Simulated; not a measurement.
# BaHI: one candidate structure, part 2 of 2

Aim: relax BaHI from this start, YSiAu type (P6_3mc, No. 186), and see where it ends.

DFT PBEsol, scalar-relativistic, plane waves, PAW. The steps go on from the part before.

**4. Full relaxation**

File input.yaml:

```yaml
crystal:
  lattice:
    - [4.3304801411, 0.0, 0.0]
    - [-2.1652400705, 3.7503058128, 0.0]
    - [0.0, 0.0, 10.2977882091]
  atoms:
    - { symbol: Ba, position: [0.0, 0.0, 0.9283605572] }
    - { symbol: Ba, position: [0.0, 0.0, 0.4283605572] }
    - { symbol: H, position: [0.3333333333, 0.6666666667, 0.8943358804] }
    - { symbol: H, position: [0.6666666667, 0.3333333333, 0.3943358804] }
    - { symbol: I, position: [0.3333333333, 0.6666666667, 0.1863035624] }
    - { symbol: I, position: [0.6666666667, 0.3333333333, 0.6863035624] }
basis:
  ecutwfc: 420
kpoints:
  mp_grid: { grid: [6, 6, 4] }
hamiltonian:
  xc: pbesol
scf:
  occupations: { method: gaussian, width: 0.02 }
output:
  forces: true
  stress: true
  eigenvalues: true
relax:
  adjacent_minimum: "off"
  f_tol: 0.01
  max_steps: 80
  cell: { stress_tol: 0.05 }
```

The run is started by

```
dft run input.yaml --threads 1 --pin off --max-ram 2560MiB --backend cpu --events-out ev --progress --plain --runs-dir out
```

Log (excerpt; [...] marks lines left out):

```text
Warning: RAYON_NUM_THREADS=1 ignored (pool sized by the plan → 1); use --threads N
[...]
Pseudopotentials: kind: paw
Pseudopotential: Ba, paw, valence charge 10, recommended cutoff 420 eV (normal), Ba.paw
Pseudopotential: H, paw, valence charge 1, recommended cutoff 420 eV (normal), H.paw
Pseudopotential: I, paw, valence charge 17, recommended cutoff 420 eV (normal), I.paw
Functional definition: PBEsol
[...]
Crystal: 6 atoms, lattice volume = 167.243 Å³
Basis set: ecut = 420 eV, 3293 PW (Γ), exchange–correlation on 60×60×144 points (8 copies of the dense FFT grid, shifted against one another)
Bands: 34, of which v1, the nominal top of the filled ones, is band 28 counted from 1 (27 counted from 0)
Symmetry: 12 space group operations
Space group: P63mc (ITA 186), of the structure as read, at distance tolerance 5.5e-5 Å
k-points: 21 of 144 (time reversal used)
[...]
--- Band table (eV; the first three rows and the last of 21) ---
[...]
--- Relaxed structure (2 steps of the walk, 2 accepted, 1 SCFs on fresh bases) ---
  F+E_penalty+E_count = -26627.80959446 eV   max|allowed force component| = 6.432e-3 eV/Å   (the final SCF, on the basis selected at the relaxed cell)
  cell:  # Å, volume = 167.9458 Å³
    - [4.324598254536969, -2.88282619237311e-11, -6.30739067843961e-35]
    - [-2.162299127243519, 3.745211949605271, 3.426813367139395e-35]
    - [2.999767750552475e-35, 1.2749012939848018e-34, 10.36924313926273]
  atoms:
    - { symbol: Ba, position: [5.323764664537731e-34, 5.705993770269061e-34, 0.9279318184156555] }
    - { symbol: Ba, position: [-3.803629942595943e-34, -6.618952773493853e-34, 0.4279318184156556] }
    - { symbol: H, position: [0.33333333333333337, 0.6666666666666667, 0.8949919535591738] }
    - { symbol: H, position: [0.6666666666666666, 0.33333333333333337, 0.394991953559174] }
    - { symbol: I, position: [0.33333333333333337, 0.6666666666666667, 0.1860762280251704] }
    - { symbol: I, position: [0.6666666666666666, 0.33333333333333337, 0.6860762280251703] }
```

Run time: 46 s. Hardware: 1 thread of Arm Neoverse V1, shared host; peak memory 0.42 GiB.

Relaxation path:

| step | energy from step 1 (eV/cell) | largest force component (eV/Å) | pressure (GPa) | volume (Å³) |
| --- | --- | --- | --- | --- |
| 1 | 0.0000 | 0.0085 | 0.13 | 167.24 |
| 2 | -0.0015 | 0.0065 | 0.04 | 167.95 |
| 3 | -0.0017 | 0.0064 | 0.04 | 167.95 |

Step 1 is the start. Step 3 repeats the geometry before it on a plane-wave basis chosen anew for that cell, so its energy need not be comparable with the rows above.

|  | before | after | change |
| --- | --- | --- | --- |
| a (Å) | 4.330 | 4.325 | -0.1 % |
| b (Å) | 4.330 | 4.325 | -0.1 % |
| c (Å) | 10.298 | 10.369 | +0.7 % |
| volume (Å³/atom) | 27.87 | 27.99 | +0.4 % |
| shortest distance (Å) | 2.525 | 2.520 | -0.2 % |
| space group (0.01 Å) | P6_3mc | P6_3mc | same |

The run keeps the 12 symmetry operations of the start, so it could not have lowered the symmetry.

**5. Changing settings: accuracy medium, ecutwfc left out**

input.yaml, as its differences from that of step 4:

```diff
@@ -12,4 +12,2 @@
     - { symbol: I, position: [0.6666666667, 0.3333333333, 0.6863035624] }
-basis:
-  ecutwfc: 420
 kpoints:
@@ -22,4 +20,4 @@
   forces: true
+  eigenvalues: true
   stress: true
-  eigenvalues: true
 relax:
@@ -29 +27,2 @@
   cell: { stress_tol: 0.05 }
+accuracy: medium
```

The run is started by

```
dft run input.yaml --threads 1 --pin off --max-ram 2560MiB --backend cpu --events-out ev --progress --plain --runs-dir out
```

Log:

```text
Warning: RAYON_NUM_THREADS=1 ignored (pool sized by the plan → 1); use --threads N
[... 8 set-up lines as earlier in the session ...]
Crystal: 6 atoms, lattice volume = 167.243 Å³
Basis set: ecut = 420 eV, 3293 PW (Γ), exchange–correlation on 60×60×144 points (8 copies of the dense FFT grid, shifted against one another)
Bands: 34, of which v1, the nominal top of the filled ones, is band 28 counted from 1 (27 counted from 0)
[... 2 set-up lines as earlier in the session ...]
k-points: 21 of 144 (time reversal used)
[... 12 set-up lines as earlier in the session ...]
SCF iter   1: F=—  HF=-26627.814805 eV  |F-HF|=—  |Δ(HF+E_count)|=         —  Δρ=4.48e-3  dr2=3.50e-2  ethr=1.77e-3  ⟨swp⟩=14.0  Hψ=4307  notcnv=0
preconditioner: auto → Resta (q_TF=auto, 2.274 Å⁻¹)  ε∞=3.2  [insulator: Δε(μ)=2.403 eV  Ē_g=10.909 eV  σ=0.020 eV  W_gap=1.00  n_scr=36 (ndim 8)  ℏωp=16.2 eV  f_vac=0.025  D(μ)=0.00/eV (n_scr^D=0)  ε∞_Penn≈3.2]
SCF iter   2: F=—  HF=-26627.808376 eV  |F-HF|=—  |Δ(HF+E_count)|=   6.43e-3  Δρ=2.04e-3  dr2=7.81e-3  ethr=6.26e-5  ⟨swp⟩=3.1  Hψ=1272  notcnv=0  defer=32
SCF iter   3: F=—  HF=-26627.807819 eV  |F-HF|=—  |Δ(HF+E_count)|=   5.58e-4  Δρ=3.02e-4  dr2=1.39e-4  ethr=1.40e-5  ⟨swp⟩=2.1  Hψ=1178  notcnv=0  defer=32
SCF iter   4: F=—  HF=-26627.807908 eV  |F-HF|=—  |Δ(HF+E_count)|=   8.95e-5  Δρ=7.28e-5  dr2=1.77e-5  ethr=2.48e-7  ⟨swp⟩=2.0  Hψ=1240  notcnv=0  defer=32
SCF iter   5: F=—  HF=-26627.807913 eV  |F-HF|=—  |Δ(HF+E_count)|=   4.59e-6  Δρ=2.09e-5  dr2=9.51e-7  ethr=3.16e-8  ⟨swp⟩=2.7  Hψ=1169  notcnv=0  defer=32
SCF iter   6: F=—  HF=-26627.807914 eV  |F-HF|=—  |Δ(HF+E_count)|=   1.01e-6  Δρ=7.77e-6  dr2=1.35e-7  ethr=1.79e-10  ⟨swp⟩=11.8  Hψ=4075  notcnv=0
SCF iter   7: F=-26627.807914 eV  HF=-26627.807914 eV  |F-HF|=1.08e-8  |Δ(HF+E_count)|=   1.70e-7  Δρ=2.43e-6  dr2=1.20e-8  ethr=1.79e-10  ⟨swp⟩=5.9  Hψ=2966  notcnv=0
SCF 1 converged in 7 iterations: F = -26627.807914 eV  dr2 = 1.20e-8
relax step   1: F+E_penalty+E_count = -26627.80791384 eV  Δ(F+E_penalty+E_count) = +0.000e0 eV  max|allowed force component| = 8.472e-3 eV/Å  Δτ_max = 0.0000 Å  P = +0.131 GPa  Ω = 167.243 Å³  (7 SCF iters, dr2 threshold 1.00e-7 eV, accepted)
Crystal: 6 atoms, lattice volume = 167.946 Å³
Basis set: ecut = 420 eV, 3305 PW (Γ), exchange–correlation on 60×60×144 points (8 copies of the dense FFT grid, shifted against one another)
[... 2 set-up lines as earlier in the session ...]
iter 1 solved again at ethr=1.13e-6 eV; its pass at ethr=3.10e-3 eV (dr2=6.35e-4 eV) is discarded
SCF iter   1: F=—  HF=-26627.809676 eV  |F-HF|=—  |Δ(HF+E_count)|=         —  Δρ=5.13e-4  dr2=7.82e-4  ethr=1.13e-6  ⟨swp⟩=3.0  Hψ=4734  notcnv=0
preconditioner: auto → Resta (q_TF=auto, 2.272 Å⁻¹)  ε∞=3.2  [insulator: Δε(μ)=2.550 eV  Ē_g=10.926 eV  σ=0.020 eV  W_gap=1.00  n_scr=36 (ndim 8)  ℏωp=16.2 eV  f_vac=0.022  D(μ)=0.00/eV (n_scr^D=0)  ε∞_Penn≈3.2]
SCF iter   2: F=—  HF=-26627.809477 eV  |F-HF|=—  |Δ(HF+E_count)|=   1.99e-4  Δρ=2.64e-4  dr2=1.85e-4  ethr=1.13e-6  ⟨swp⟩=2.0  Hψ=878  notcnv=0
SCF iter   3: F=—  HF=-26627.809442 eV  |F-HF|=—  |Δ(HF+E_count)|=   3.50e-5  Δρ=5.81e-5  dr2=7.71e-6  ethr=3.30e-7  ⟨swp⟩=2.0  Hψ=947  notcnv=0
SCF iter   4: F=—  HF=-26627.809444 eV  |F-HF|=—  |Δ(HF+E_count)|=   2.32e-6  Δρ=1.35e-5  dr2=4.38e-7  ethr=1.38e-8  ⟨swp⟩=2.1  Hψ=1122  notcnv=0
SCF iter   5: F=-26627.809445 eV  HF=-26627.809445 eV  |F-HF|=9.42e-10  |Δ(HF+E_count)|=   1.94e-7  Δρ=4.35e-6  dr2=3.11e-8  ethr=7.05e-10  ⟨swp⟩=7.5  Hψ=3372  notcnv=0
SCF 2 converged in 5 iterations: F = -26627.809445 eV  dr2 = 3.11e-8
relax step   2: F+E_penalty+E_count = -26627.80944467 eV  Δ(F+E_penalty+E_count) = -1.531e-3 eV  max|allowed force component| = 6.468e-3 eV/Å  Δτ_max = 0.0068 Å  P = +0.041 GPa  Ω = 167.946 Å³  energy of the carried Pulay correction = -1.431e-4 eV  (5 SCF iters, dr2 threshold 3.95e-7 eV, accepted)
[... 1 set-up line as earlier in the session ...]
iter 1 solved again at ethr=1.35e-6 eV; its pass at ethr=3.10e-3 eV (dr2=7.55e-4 eV) is discarded
SCF iter   1: F=—  HF=-26627.808675 eV  |F-HF|=—  |Δ(HF+E_count)|=         —  Δρ=2.24e-4  dr2=2.05e-6  ethr=1.35e-6  ⟨swp⟩=3.1  Hψ=5984  notcnv=0
eigensolver tolerance schedule: the retry pair's looser diagonalisation over-reported the residual by 367.14 of it (diagonalisation noise at 0.19 of the residual, at the tolerance the schedule requests for it); recorded, not acted on — ethr = c·dr2/N_el stays at c = 1.0e-1
preconditioner: auto → Resta (q_TF=auto, 2.272 Å⁻¹)  ε∞=3.2  [insulator: Δε(μ)=2.545 eV  Ē_g=10.923 eV  σ=0.020 eV  W_gap=1.00  n_scr=36 (ndim 8)  ℏωp=16.2 eV  f_vac=0.022  D(μ)=0.00/eV (n_scr^D=0)  ε∞_Penn≈3.2]
SCF iter   2: F=—  HF=-26627.809383 eV  |F-HF|=—  |Δ(HF+E_count)|=   7.07e-4  Δρ=1.13e-4  dr2=4.70e-7  ethr=3.66e-9  ⟨swp⟩=2.1  Hψ=1321  notcnv=0
SCF iter   3: F=—  HF=-26627.809592 eV  |F-HF|=—  |Δ(HF+E_count)|=   2.09e-4  Δρ=1.40e-5  dr2=1.87e-8  ethr=8.39e-10  ⟨swp⟩=2.0  Hψ=1062  notcnv=0
SCF iter   4: F=—  HF=-26627.809594 eV  |F-HF|=—  |Δ(HF+E_count)|=   2.92e-6  Δρ=1.28e-6  dr2=2.13e-9  ethr=3.35e-11  ⟨swp⟩=2.0  Hψ=1302  notcnv=0
SCF iter   5: F=—  HF=-26627.809594 eV  |F-HF|=—  |Δ(HF+E_count)|=   1.83e-8  Δρ=3.46e-7  dr2=5.45e-10  ethr=3.80e-12  ⟨swp⟩=2.0  Hψ=923  notcnv=0
SCF iter   6: F=—  HF=-26627.809594 eV  |F-HF|=—  |Δ(HF+E_count)|=  7.17e-10  Δρ=1.41e-7  dr2=8.02e-11  ethr=1.00e-12  ⟨swp⟩=2.1  Hψ=1043  notcnv=0
SCF iter   7: F=-26627.809594 eV  HF=-26627.809594 eV  |F-HF|=7.28e-12  |Δ(HF+E_count)|=  4.37e-11  Δρ=4.58e-8  dr2=8.25e-12  ethr=1.00e-12  ⟨swp⟩=5.8  Hψ=3176  notcnv=0
SCF 3 converged in 7 iterations: F = -26627.809594 eV  dr2 = 8.25e-12
relax step   3: F+E_penalty+E_count = -26627.80959446 eV  Δ(F+E_penalty+E_count) = -1.498e-4 eV  max|allowed force component| = 6.432e-3 eV/Å  Δτ_max = 0.0000 Å  P = +0.042 GPa  Ω = 167.946 Å³  stress off target by 4.24e-2 GPa  SCF on the basis re-selected at this cell (its energy is not comparable with the rows above)  (7 SCF iters)
basis re-selected at this cell: Δ(F+E_penalty+E_count) = -1.498e-4 eV, ΔP = +0.000 GPa vs the last step (what re-selecting the basis moved, of the pressure what is left beyond the Pulay correction that the steps carried, after the strain that the cell walked since its last selection, with what the two solves' SCF thresholds leave and, on support functions, any second-order correction that the steps lacked; it is no measure of the basis error at this ecutwfc). This SCF's stress stands 4.24e-2 GPa from its target on what of the cell is left free (relax.cell.stress_tol is 5.00e-2 GPa) and its largest allowed force component is 6.43e-3 eV/Å (relax.f_tol is 1.00e-2 eV/Å): within both
SCF converged after 7 iterations
Free energy (F): -26627.809594 eV
Harris-Foulkes:  -26627.809594 eV  (|F-HF|=7.28e-12)
Internal energy: -26627.809594 eV  (E = F + TS)
E sigma→0 (E₀):  -26627.809594 eV
Fermi energy:    8.045769 eV
--- Per-component energies (eV) ---
  E_band       = -832.733473
  E_kinetic    = 744.239913
  E_local      = -4689.282996  (includes V_loc(G=0)·N_el)
  E_nonlocal   = -57.413871
  E_hartree    = 2317.142742
  E_xc         = -607.344929
  E_vxc        = -553.342184  (∫ρ·V_xc dr)
  E_paw        = -19756.171962  (= ΣΔE_a)
  E_vpaw       = -911.217942  (= ΣTr[D̂ρ^β])
  E_aug_tail   = -0.002055  (compensation charges beyond the density's cutoff)
  E_ewald      = -4580.103586
  E_core_change = 1.127150  (= ΣΔE_core)
  E_smearing   = -0.000000  (= −TS)
  E_closure    = -0.000000  (closes the sum)
  Σ components = -26627.809594   (vs F -26627.809594, Δ=0.00e0)
--- Forces (eV/Å), atoms counted from 1 ---
  atom   1  Ba     0.00000000    -0.00000000    -0.00049741
  atom   2  Ba    -0.00000000     0.00000000    -0.00049741
  atom   3  H      0.00000000    -0.00000000     0.00643214
  atom   4  H     -0.00000000     0.00000000     0.00643214
  atom   5  I     -0.00000000     0.00000000    -0.00593301
  atom   6  I      0.00000000    -0.00000000    -0.00593301
  max |Σ_I F_I| component: 3.46e-6 eV/Å
--- Stress (GPa, compression-positive) ---
        0.041192       0.000000       0.000000
       -0.000000       0.041192      -0.000000
        0.000000      -0.000000       0.042376
  P = ⅓ Tr σ = 0.0416 GPa (0.416 kbar)
--- Band table (eV; the first three rows and the last of 21) ---
  k-point 0: bands = ["-37.4749", "-37.4749", "-37.4701", "-37.4701", "-37.4701", "-37.4701", "-37.4444", "-37.4444", "-37.4443", "-37.4443", "-19.8860", "-19.8822", "-6.2490", "-5.4839", "-5.1709", "-4.8579", "-4.8579", "-4.8485", "-4.8485", "-4.1817", "2.8692", "4.6919", "4.8468", "5.5277", "5.5277", "5.7962", "5.7962", "6.7746", "9.8579", "10.1970", "10.1970", "10.6425", "10.6425", "10.7591"]
  k-point 1: bands = ["-37.4749", "-37.4749", "-37.4701", "-37.4701", "-37.4701", "-37.4701", "-37.4443", "-37.4443", "-37.4443", "-37.4443", "-19.8854", "-19.8827", "-6.1857", "-5.7247", "-4.8993", "-4.8565", "-4.8565", "-4.8499", "-4.8499", "-4.2800", "3.0194", "4.0488", "5.5022", "5.5638", "5.5638", "5.7531", "5.7531", "6.6057", "9.9937", "10.3053", "10.3053", "10.6169", "10.6348", "10.6348"]
  k-point 2: bands = ["-37.4749", "-37.4749", "-37.4701", "-37.4701", "-37.4701", "-37.4701", "-37.4443", "-37.4443", "-37.4443", "-37.4443", "-19.8841", "-19.8841", "-6.0027", "-6.0027", "-4.8532", "-4.8532", "-4.8532", "-4.8532", "-4.5443", "-4.5443", "3.4382", "3.4382", "5.6550", "5.6550", "5.6550", "5.6550", "6.1467", "6.1467", "10.3117", "10.3117", "10.5249", "10.5249", "10.5249", "10.5249"]
  k-point 20: bands = ["-37.4747", "-37.4747", "-37.4702", "-37.4702", "-37.4702", "-37.4702", "-37.4441", "-37.4441", "-37.4441", "-37.4441", "-19.8283", "-19.8283", "-5.6855", "-5.6855", "-5.3166", "-5.3166", "-5.1203", "-5.1203", "-4.6368", "-4.6368", "3.9937", "3.9937", "4.2949", "4.2949", "4.3383", "4.3383", "6.4090", "6.4090", "10.1679", "10.1679", "10.7336", "10.7336", "11.7982", "11.7982"]
--- Relaxed structure (2 steps of the walk, 2 accepted, 1 SCFs on fresh bases) ---
  F+E_penalty+E_count = -26627.80959446 eV   max|allowed force component| = 6.432e-3 eV/Å   (the final SCF, on the basis selected at the relaxed cell)
  cell:  # Å, volume = 167.9458 Å³
    - [4.324598254536969, -2.88282619237311e-11, -6.30739067843961e-35]
    - [-2.162299127243519, 3.745211949605271, 3.426813367139395e-35]
    - [2.999767750552475e-35, 1.2749012939848018e-34, 10.36924313926273]
  atoms:
    - { symbol: Ba, position: [5.323764664537731e-34, 5.705993770269061e-34, 0.9279318184156555] }
    - { symbol: Ba, position: [-3.803629942595943e-34, -6.618952773493853e-34, 0.4279318184156556] }
    - { symbol: H, position: [0.33333333333333337, 0.6666666666666667, 0.8949919535591738] }
    - { symbol: H, position: [0.6666666666666666, 0.33333333333333337, 0.394991953559174] }
    - { symbol: I, position: [0.33333333333333337, 0.6666666666666667, 0.1860762280251704] }
    - { symbol: I, position: [0.6666666666666666, 0.33333333333333337, 0.6860762280251703] }
```

It took 45 s on 1 thread of Arm Neoverse V1, shared host; peak memory 0.42 GiB.

| run | ending | energy change | pressure (GPa) | gap (eV) | force (eV/Å) | cycles | time |
| --- | --- | --- | --- | --- | --- | --- | --- |
| step 4 | converged | 0 | 0.0 | 2.54 | 0.01 | - | 46 s |
| variant | converged | 0.0 meV/atom | 0.0 | 2.54 | 0.01 | - | 45 s |

The changed keys (accuracy and ecutwfc) make no visible difference here (energy 0.0 meV/atom).

**6. Results**

What follows sums up all 2 parts. Changes of volume or cell count from the first structure of part 1.

Formation energies count from the elements, computed with the same settings in runs not shown here.

| quantity | value |
| --- | --- |
| cell | a = 4.325 Å, b = 4.325 Å, c = 10.369 Å, α = 90.00°, β = 90.00°, γ = 120.00° |
| space group | P6_3mc (No. 186) |
| volume | 27.99 Å³/atom |
| gap on the mesh | 2.54 eV |
| formation energy from the elements | -1.133 eV/atom |

**Reading.** The space group stayed P6_3mc, and from the first guess the volume went from 30.93 to 27.99 Å³/atom. With -1.13 eV/atom it lies under the elements, which doesn't yet make it stable against other compounds of them. These runs have no spin-orbit coupling; with I it would split and shift bands.

These are semilocal Kohn-Sham gaps, which aren't the measured quantity. Such gaps usually fall short of the measured ones; spin-orbit coupling, left out here, narrows gaps with I, so the two errors partly cancel.
